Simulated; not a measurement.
# YbPd: a line through a two-coordinate scan, part 2 of 2

How does the energy of YbPd (Pm-3m, No. 221; 2 atoms in the cell) vary with normal strain along x, at amplitude of mode 4 (116 cm⁻¹) = −0.160 Å?

DFT PBEsol, scalar-relativistic, plane waves, PAW. Earlier steps stand in the parts before.

### 6 The run at (−0.160 Å, 0.00 %)

input.yaml reads:

```yaml
crystal:
  lattice:
    - [3.4280561125, 0.0, 0.0]
    - [0.0, 3.4280561125, 0.0]
    - [0.0, 0.0, 3.4280561125]
  atoms:
    - { symbol: Yb, position: [0.0286310893, 0.0, 0.0] }
    - { symbol: Pd, position: [0.4534430025, 0.5, 0.5] }
basis:
  ecutwfc: 420
kpoints:
  mp_grid: { grid: [14, 14, 14] }
hamiltonian:
  xc: pbesol
scf:
  occupations: { method: gaussian, width: 0.15 }
output:
  forces: true
  stress: true
  eigenvalues: true
```

On the command line:

```bash
$ dft run input.yaml --threads 2 --pin off --max-ram 5120MiB --backend cpu --events-out ev --progress --plain --runs-dir out
```

Output:

```text
Warning: RAYON_NUM_THREADS=2 ignored (pool sized by the plan → 2); use --threads N
Engine: dft, aarch64-unknown-linux-gnu
Pseudopotentials: kind: paw
Pseudopotential: Yb, paw, valence charge 24, recommended cutoff 420 eV (normal), Yb.paw
Pseudopotential: Pd, paw, valence charge 18, recommended cutoff 420 eV (normal), Pd.paw
Functional definition: PBEsol
  exchange = pbesol_x
  correlation = pbesol_c
Crystal: 2 atoms, lattice volume = 40.285 Å³
Basis set: ecut = 420 eV, 751 PW (Γ), exchange–correlation on 48×48×48 points (8 copies of the dense FFT grid, shifted against one another)
Bands: 26, of which v1, the nominal top of the filled ones, is band 21 counted from 1 (20 counted from 0)
Symmetry: 8 space group operations
Space group: P4mm (ITA 99), of the structure as read, at distance tolerance 3.4e-5 Å
k-points: 288 of 2744 (time reversal used)
Non-local potential: Yb, projectors of the file, l = 0: 3, l = 1: 2, l = 2: 2, l = 3: 3
Non-local potential: Pd, projectors of the file, l = 0: 2, l = 1: 2, l = 2: 2, l = 3: 1
PAW form: soft (Blöchl's): semilocal exchange-correlation on the pseudo side does not see the compensation charge
PAW frozen core: Yb, regenerated for the run's functional, and the local potential with it (the file was generated under x = pbe(κ = 0.804, μ = 0.2195149727645171), c = pbe(β = 0.06672455060314922))
PAW frozen core: Pd, regenerated for the run's functional, and the local potential with it (the file was generated under x = pbe(κ = 0.804, μ = 0.2195149727645171), c = pbe(β = 0.06672455060314922))
PAW one-centre angular grid: Yb, 590 points (default); XC on 64 Gauss nodes
PAW one-centre angular grid: Pd, 590 points (default); XC on 64 Gauss nodes
Initial density: superposition of atomic densities (neutral atoms: chi_scale 0, normalization atom), corrected by the library's trained network
Initial wavefunctions: pseudopotential atomic-orbital guess
Functional: x = pbesol(κ = 0.804, μ = 0.12345679012345678), c = pbesol(β = 0.046)
SCF iter   1: F=—  HF=-20584.580671 eV  |F-HF|=—  |Δ(HF+E_count)|=         —  Δρ=2.36e-2  dr2=2.80e-1  ethr=1.77e-3  ⟨swp⟩=5.8  Hψ=34351  notcnv=0
preconditioner: auto → Kerker (q_TF=auto, 2.747 Å⁻¹)  [metal: Δε(μ)=0.016 eV  Ē_g=9.382 eV  σ=0.150 eV  W_gap=0.06  n_scr=18 (ndim 8)  ℏωp=33.1 eV  f_vac=0.000  D(μ)=2.85/eV (n_scr^D=26)]
SCF iter   2: F=—  HF=-20584.559550 eV  |F-HF|=—  |Δ(HF+E_count)|=   2.11e-2  Δρ=9.88e-3  dr2=5.36e-2  ethr=6.68e-4  ⟨swp⟩=1.8  Hψ=11206  notcnv=0
SCF iter   3: F=—  HF=-20584.554166 eV  |F-HF|=—  |Δ(HF+E_count)|=   5.38e-3  Δρ=1.92e-3  dr2=2.51e-3  ethr=1.28e-4  ⟨swp⟩=1.6  Hψ=8159  notcnv=0  defer=4
SCF iter   4: F=—  HF=-20584.553879 eV  |F-HF|=—  |Δ(HF+E_count)|=   2.87e-4  Δρ=5.75e-4  dr2=1.03e-4  ethr=5.97e-6  ⟨swp⟩=2.2  Hψ=12031  notcnv=0  defer=3
SCF iter   5: F=—  HF=-20584.553982 eV  |F-HF|=—  |Δ(HF+E_count)|=   1.03e-4  Δρ=8.68e-4  dr2=8.37e-5  ethr=2.44e-7  ⟨swp⟩=2.0  Hψ=13213  notcnv=0  defer=4
SCF iter   6: F=—  HF=-20584.553882 eV  |F-HF|=—  |Δ(HF+E_count)|=   9.99e-5  Δρ=1.65e-4  dr2=6.67e-6  ethr=1.99e-7  ⟨swp⟩=2.0  Hψ=12962  notcnv=0  defer=4
SCF iter   7: F=—  HF=-20584.553901 eV  |F-HF|=—  |Δ(HF+E_count)|=   1.86e-5  Δρ=2.53e-5  dr2=2.66e-7  ethr=1.59e-8  ⟨swp⟩=2.0  Hψ=13289  notcnv=0  defer=4
SCF iter   8: F=—  HF=-20584.553901 eV  |F-HF|=—  |Δ(HF+E_count)|=   1.87e-8  Δρ=1.42e-5  dr2=6.99e-8  ethr=2.38e-10  ⟨swp⟩=9.4  Hψ=41307  notcnv=0
SCF iter   9: F=—  HF=-20584.553901 eV  |F-HF|=—  |Δ(HF+E_count)|=   5.57e-8  Δρ=6.71e-6  dr2=1.72e-8  ethr=1.66e-10  ⟨swp⟩=6.5  Hψ=37487  notcnv=0
SCF iter  10: F=-20584.553901 eV  HF=-20584.553901 eV  |F-HF|=6.12e-9  |Δ(HF+E_count)|=   1.26e-8  Δρ=1.23e-6  dr2=5.01e-10  ethr=4.11e-11  ⟨swp⟩=4.9  Hψ=28809  notcnv=0
SCF 1 converged in 10 iterations: F = -20584.553901 eV  dr2 = 5.01e-10
SCF converged after 10 iterations
Free energy (F): -20584.553901 eV
Harris-Foulkes:  -20584.553901 eV  (|F-HF|=6.12e-9)
Internal energy: -20584.506932 eV  (E = F + TS)
E sigma→0 (E₀):  -20584.530416 eV
Entropy (-TS):   -0.046968 eV (-23.484 meV/atom)
Fermi energy:    16.930293 eV
--- Per-component energies (eV) ---
  E_band       = -42.428946
  E_kinetic    = 879.325019
  E_local      = -7302.395187  (includes V_loc(G=0)·N_el)
  E_nonlocal   = 761.631378
  E_hartree    = 3122.728522
  E_xc         = -333.892220
  E_vxc        = -419.376669  (∫ρ·V_xc dr)
  E_paw        = -10916.081169  (= ΣΔE_a)
  E_vpaw       = -207.070096  (= ΣTr[D̂ρ^β])
  E_aug_tail   = 0.000196  (compensation charges beyond the density's cutoff)
  E_ewald      = -6797.255189
  E_core_change = 1.431718  (= ΣΔE_core)
  E_smearing   = -0.046968  (= −TS)
  E_closure    = -0.000000  (closes the sum)
  Σ components = -20584.553901   (vs F -20584.553901, Δ=0.00e0)
--- Forces (eV/Å), atoms counted from 1 ---
  atom   1  Yb    -0.85292006    -0.00000000     0.00000000
  atom   2  Pd     0.85291304    -0.00000000     0.00000000
  max |Σ_I F_I| component: 7.03e-6 eV/Å
--- Stress (GPa, compression-positive) ---
        0.727209       0.000000       0.000000
        0.000000       1.945068       0.000000
        0.000000       0.000000       1.945068
  P = ⅓ Tr σ = 1.5391 GPa (15.391 kbar)
--- Band table (eV; the first three rows and the last of 288) ---
  k-point 0: bands = ["-67.4595", "-34.2712", "-33.2247", "-33.2247", "-33.1926", "-6.4385", "-6.4318", "-6.4318", "10.5621", "12.7140", "12.8915", "14.2969", "14.4297", "14.4297", "16.6125", "16.6192", "16.6192", "16.6259", "16.6259", "16.6291", "16.6882", "19.2860", "19.7631", "24.1378", "24.1378", "24.4101"]
  k-point 1: bands = ["-67.4595", "-34.2710", "-33.2248", "-33.2246", "-33.1926", "-6.4541", "-6.4369", "-6.4306", "10.6601", "12.7582", "12.9163", "14.2809", "14.4124", "14.4370", "16.6128", "16.6162", "16.6185", "16.6192", "16.6306", "16.6443", "16.6959", "19.2620", "19.7451", "23.6131", "23.6987", "24.1535"]
  k-point 2: bands = ["-67.4594", "-34.2704", "-33.2252", "-33.2244", "-33.1926", "-6.5157", "-6.4326", "-6.4271", "10.9473", "12.8670", "13.0032", "14.2436", "14.3641", "14.4504", "16.6005", "16.6126", "16.6195", "16.6255", "16.6448", "16.6705", "16.7138", "19.1794", "19.6493", "22.7199", "22.9554", "23.9922"]
  k-point 287: bands = ["-67.4574", "-34.2202", "-33.2392", "-33.2392", "-33.2091", "-6.7575", "-6.7526", "-6.7526", "13.7161", "13.7369", "13.7369", "15.1172", "15.1491", "16.4493", "16.5500", "16.5715", "16.5715", "16.6123", "16.6211", "16.6211", "16.6830", "16.6830", "16.6850", "21.6663", "25.1494", "25.4266"]
```

Wall time 20 s (2 threads of Arm Neoverse V1, shared host); peak memory 0.55 GiB.

That is 109 meV from the zero.

### 7 The run at (−0.160 Å, 2.33 %)

input.yaml, as its differences from that of step 6:

```diff
@@ -2,3 +2,3 @@
   lattice:
-    - [3.4280561125, 0.0, 0.0]
+    - [3.5079298199, 0.0, 0.0]
     - [0.0, 3.4280561125, 0.0]
```

On the command line:

```bash
$ dft run input.yaml --threads 2 --pin off --max-ram 5120MiB --backend cpu --events-out ev --progress --plain --runs-dir out
```

Output:

```text
[... 35 lines left out ...]
SCF 1 converged in 10 iterations: F = -20584.551623 eV  dr2 = 8.44e-10
SCF converged after 10 iterations
Free energy (F): -20584.551623 eV
Harris-Foulkes:  -20584.551623 eV  (|F-HF|=2.67e-9)
Internal energy: -20584.502553 eV  (E = F + TS)
E sigma→0 (E₀):  -20584.527088 eV
Entropy (-TS):   -0.049070 eV (-24.535 meV/atom)
Fermi energy:    16.460390 eV
--- Per-component energies (eV) ---
  E_band       = -60.658938
  E_kinetic    = 878.162911
  E_local      = -7392.091814  (includes V_loc(G=0)·N_el)
  E_nonlocal   = 762.253482
  E_hartree    = 3158.538649
  E_xc         = -333.374541
  E_vxc        = -418.686081  (∫ρ·V_xc dr)
  E_paw        = -10916.320038  (= ΣΔE_a)
  E_vpaw       = -207.374619  (= ΣTr[D̂ρ^β])
  E_aug_tail   = 0.000211  (compensation charges beyond the density's cutoff)
  E_ewald      = -6743.103130
  E_core_change = 1.431718  (= ΣΔE_core)
  E_smearing   = -0.049070  (= −TS)
  E_closure    = -0.000000  (closes the sum)
  Σ components = -20584.551623   (vs F -20584.551623, Δ=0.00e0)
--- Forces (eV/Å), atoms counted from 1 ---
  atom   1  Yb    -0.80018756    -0.00000000     0.00000000
  atom   2  Pd     0.80018049    -0.00000000     0.00000000
  max |Σ_I F_I| component: 7.07e-6 eV/Å
--- Stress (GPa, compression-positive) ---
       -1.470565       0.000000       0.000000
        0.000000       0.424859       0.000000
        0.000000       0.000000       0.424859
  P = ⅓ Tr σ = -0.2069 GPa (-2.069 kbar)
--- Band table (eV; the first three rows and the last of 288) ---
  k-point 0: bands = ["-67.8601", "-34.7502", "-33.6213", "-33.6213", "-33.6005", "-6.9385", "-6.9099", "-6.9099", "10.1930", "12.3844", "12.5366", "13.9514", "14.0026", "14.0026", "16.1446", "16.1578", "16.1578", "16.1587", "16.1645", "16.1645", "16.2218", "18.8548", "19.2160", "23.5439", "23.5439", "23.8942"]
  k-point 1: bands = ["-67.8601", "-34.7498", "-33.6216", "-33.6212", "-33.6005", "-6.9370", "-6.9316", "-6.9086", "10.2900", "12.4266", "12.5624", "13.9297", "13.9846", "14.0137", "16.1471", "16.1503", "16.1571", "16.1581", "16.1690", "16.1757", "16.2294", "18.8336", "19.2053", "23.0324", "23.1502", "23.5590"]
  k-point 2: bands = ["-67.8600", "-34.7488", "-33.6224", "-33.6210", "-33.6005", "-6.9925", "-6.9324", "-6.9049", "10.5743", "12.5267", "12.6551", "13.8864", "13.9346", "14.0278", "16.1387", "16.1498", "16.1577", "16.1580", "16.1829", "16.2004", "16.2470", "18.7564", "19.1338", "22.2645", "22.2849", "23.5084"]
  k-point 287: bands = ["-67.8583", "-34.7039", "-33.6361", "-33.6361", "-33.6124", "-7.2358", "-7.2358", "-7.1805", "13.2919", "13.3576", "13.3576", "14.6866", "14.7260", "15.9812", "16.0797", "16.1380", "16.1380", "16.1557", "16.2069", "16.2069", "16.2213", "16.2223", "16.2223", "21.0888", "24.5007", "24.7572"]
```

Run time: 20 s. Hardware: 2 threads of Arm Neoverse V1, shared host; peak memory 0.55 GiB.

Energy on the map's scale: 111 meV.

### 8 Grid point (−0.160 Å, 4.67 %)

input.yaml, as its differences from that of step 7:

```diff
@@ -2,3 +2,3 @@
   lattice:
-    - [3.5079298199, 0.0, 0.0]
+    - [3.588146333, 0.0, 0.0]
     - [0.0, 3.4280561125, 0.0]
```

On the command line:

```bash
$ dft run input.yaml --threads 2 --pin off --max-ram 5120MiB --backend cpu --events-out ev --progress --plain --runs-dir out
```

Output:

```text
[... 35 lines left out ...]
SCF 1 converged in 10 iterations: F = -20584.536792 eV  dr2 = 2.09e-9
SCF converged after 10 iterations
Free energy (F): -20584.536792 eV
Harris-Foulkes:  -20584.536792 eV  (|F-HF|=8.34e-9)
Internal energy: -20584.486163 eV  (E = F + TS)
E sigma→0 (E₀):  -20584.511478 eV
Entropy (-TS):   -0.050629 eV (-25.315 meV/atom)
Fermi energy:    16.011071 eV
--- Per-component energies (eV) ---
  E_band       = -78.148990
  E_kinetic    = 877.037679
  E_local      = -7480.333614  (includes V_loc(G=0)·N_el)
  E_nonlocal   = 762.923009
  E_hartree    = 3193.983068
  E_xc         = -332.866420
  E_vxc        = -418.008678  (∫ρ·V_xc dr)
  E_paw        = -10916.589047  (= ΣΔE_a)
  E_vpaw       = -207.733138  (= ΣTr[D̂ρ^β])
  E_aug_tail   = 0.000207  (compensation charges beyond the density's cutoff)
  E_ewald      = -6690.072764
  E_core_change = 1.431718  (= ΣΔE_core)
  E_smearing   = -0.050629  (= −TS)
  E_closure    = -0.000000  (closes the sum)
  Σ components = -20584.536792   (vs F -20584.536792, Δ=0.00e0)
--- Forces (eV/Å), atoms counted from 1 ---
  atom   1  Yb    -0.74157530    -0.00000000     0.00000000
  atom   2  Pd     0.74156608    -0.00000000     0.00000000
  max |Σ_I F_I| component: 9.22e-6 eV/Å
--- Stress (GPa, compression-positive) ---
       -3.556087       0.000000       0.000000
       -0.000000      -0.883830       0.000000
        0.000000       0.000000      -0.883830
  P = ⅓ Tr σ = -1.7746 GPa (-17.746 kbar)
--- Band table (eV; the first three rows and the last of 288) ---
  k-point 0: bands = ["-68.2448", "-35.2111", "-34.0015", "-34.0015", "-33.9928", "-7.4157", "-7.3706", "-7.3706", "9.8406", "12.0679", "12.1934", "13.5970", "13.5970", "13.6186", "15.6969", "15.7090", "15.7132", "15.7132", "15.7251", "15.7251", "15.7752", "18.4219", "18.6886", "22.9796", "22.9796", "23.3999"]
  k-point 1: bands = ["-68.2447", "-35.2106", "-34.0020", "-34.0015", "-33.9927", "-7.4141", "-7.3921", "-7.3692", "9.9367", "12.1081", "12.2202", "13.5780", "13.5783", "13.6253", "15.6999", "15.7035", "15.7133", "15.7170", "15.7285", "15.7288", "15.7828", "18.4037", "18.6850", "22.3801", "22.7039", "22.9961"]
  k-point 2: bands = ["-68.2446", "-35.2093", "-34.0032", "-34.0013", "-33.9926", "-7.4521", "-7.4094", "-7.3654", "10.2183", "12.1986", "12.3198", "13.5264", "13.5380", "13.6315", "15.6945", "15.7075", "15.7105", "15.7150", "15.7413", "15.7511", "15.8000", "18.3319", "18.6384", "21.5980", "21.8669", "22.9609"]
  k-point 287: bands = ["-68.2430", "-35.1683", "-34.0165", "-34.0165", "-34.0012", "-7.7001", "-7.7001", "-7.5951", "12.8875", "12.9897", "12.9897", "14.2381", "14.3516", "15.5375", "15.6318", "15.6939", "15.6939", "15.7186", "15.7633", "15.7633", "15.7771", "15.8590", "15.8590", "20.5465", "23.8416", "24.1141"]
```

It took 21 s on 2 threads of Arm Neoverse V1, shared host; peak memory 0.56 GiB.

On the map this point reads 126 meV.

### 9 The run at (−0.160 Å, 7.00 %)

input.yaml, as its differences from that of step 8:

```diff
@@ -2,3 +2,3 @@
   lattice:
-    - [3.588146333, 0.0, 0.0]
+    - [3.6680200404, 0.0, 0.0]
     - [0.0, 3.4280561125, 0.0]
```

On the command line:

```bash
$ dft run input.yaml --threads 2 --pin off --max-ram 5120MiB --backend cpu --events-out ev --progress --plain --runs-dir out
```

Output:

```text
[... 35 lines left out ...]
SCF 1 converged in 10 iterations: F = -20584.510128 eV  dr2 = 1.15e-8
SCF converged after 10 iterations
Free energy (F): -20584.510128 eV
Harris-Foulkes:  -20584.510128 eV  (|F-HF|=3.66e-8)
Internal energy: -20584.458937 eV  (E = F + TS)
E sigma→0 (E₀):  -20584.484532 eV
Entropy (-TS):   -0.051190 eV (-25.595 meV/atom)
Fermi energy:    15.587834 eV
--- Per-component energies (eV) ---
  E_band       = -94.763319
  E_kinetic    = 875.952528
  E_local      = -7566.428439  (includes V_loc(G=0)·N_el)
  E_nonlocal   = 763.656515
  E_hartree    = 3228.786174
  E_xc         = -332.368065
  E_vxc        = -417.344806  (∫ρ·V_xc dr)
  E_paw        = -10916.900690  (= ΣΔE_a)
  E_vpaw       = -208.168350  (= ΣTr[D̂ρ^β])
  E_aug_tail   = 0.000203  (compensation charges beyond the density's cutoff)
  E_ewald      = -6638.588883
  E_core_change = 1.431718  (= ΣΔE_core)
  E_smearing   = -0.051190  (= −TS)
  E_closure    = -0.000000  (closes the sum)
  Σ components = -20584.510128   (vs F -20584.510128, Δ=0.00e0)
--- Forces (eV/Å), atoms counted from 1 ---
  atom   1  Yb    -0.67936941    -0.00000000     0.00000000
  atom   2  Pd     0.67935277     0.00000000     0.00000000
  max |Σ_I F_I| component: 1.66e-5 eV/Å
--- Stress (GPa, compression-positive) ---
       -5.524239      -0.000000       0.000000
       -0.000000      -1.994688       0.000000
        0.000000       0.000000      -1.994688
  P = ⅓ Tr σ = -3.1712 GPa (-31.712 kbar)
--- Band table (eV; the first three rows and the last of 288) ---
  k-point 0: bands = ["-68.6119", "-35.6493", "-34.3683", "-34.3639", "-34.3639", "-7.8668", "-7.8095", "-7.8095", "9.5067", "11.7661", "11.8636", "13.2139", "13.2139", "13.3004", "15.2745", "15.2842", "15.2928", "15.2928", "15.3100", "15.3100", "15.3538", "17.9912", "18.1848", "22.4479", "22.4479", "22.7475"]
  k-point 1: bands = ["-68.6119", "-35.6487", "-34.3684", "-34.3642", "-34.3638", "-7.8651", "-7.8308", "-7.8081", "9.6019", "11.8041", "11.8918", "13.1945", "13.2102", "13.2904", "15.2777", "15.2811", "15.2934", "15.2979", "15.3093", "15.3128", "15.3612", "17.9762", "18.1882", "21.7425", "22.2756", "22.4689"]
  k-point 2: bands = ["-68.6118", "-35.6472", "-34.3689", "-34.3651", "-34.3636", "-7.8901", "-7.8603", "-7.8041", "9.8810", "11.8840", "11.9995", "13.1406", "13.1926", "13.2700", "15.2742", "15.2870", "15.2910", "15.2959", "15.3243", "15.3268", "15.3779", "17.9088", "18.1673", "20.9592", "21.4686", "22.4308"]
  k-point 287: bands = ["-68.6103", "-35.6090", "-34.3790", "-34.3790", "-34.3741", "-8.1415", "-8.1415", "-7.9957", "12.5049", "12.6356", "12.6356", "13.8063", "13.9956", "15.1219", "15.2085", "15.2726", "15.2726", "15.3051", "15.3404", "15.3404", "15.3576", "15.5213", "15.5213", "20.0405", "23.1641", "23.5015"]
```

Wall time 22 s (2 threads of Arm Neoverse V1, shared host); peak memory 0.56 GiB.

On the map this point reads 153 meV.

### 10 Results

This closing draws on all 2 parts.

```
normal strain along x (%)  step  energy (meV)  slope (meV per %)  pressure (GPa)  largest force on an atom (eV/Å)
                    −7.00     3           190              −21.8             8.3                             0.94
                    −4.67     4           148              −14.9             5.8                             0.92
                    −2.33     5           121               −8.2             3.5                             0.90
                     0.00     6           109               −1.8             1.5                             0.85
                     2.33     7           111                3.7            −0.2                             0.80
                     4.67     8           126                8.9            −1.8                             0.74
                     7.00     9           153               13.9            −3.2                             0.68
```

Energies count from the relaxed high-symmetry cell. Slopes come from the forces (and the stress, where the cell changes), not from differences of energies.

In words: The lowest point of the line is at 0.00 %, 109 meV from the zero. A fit to energies and slopes at the lowest point and its two neighbours puts the minimum at 0.746 %, with a curvature of about 2.4 meV per %². The highest point computed, at −7.00 %, lies 81 meV above the lowest. This is one cut through a surface in two coordinates; the map's lowest point lies off it. The runs treat Yb without spin-orbit coupling.
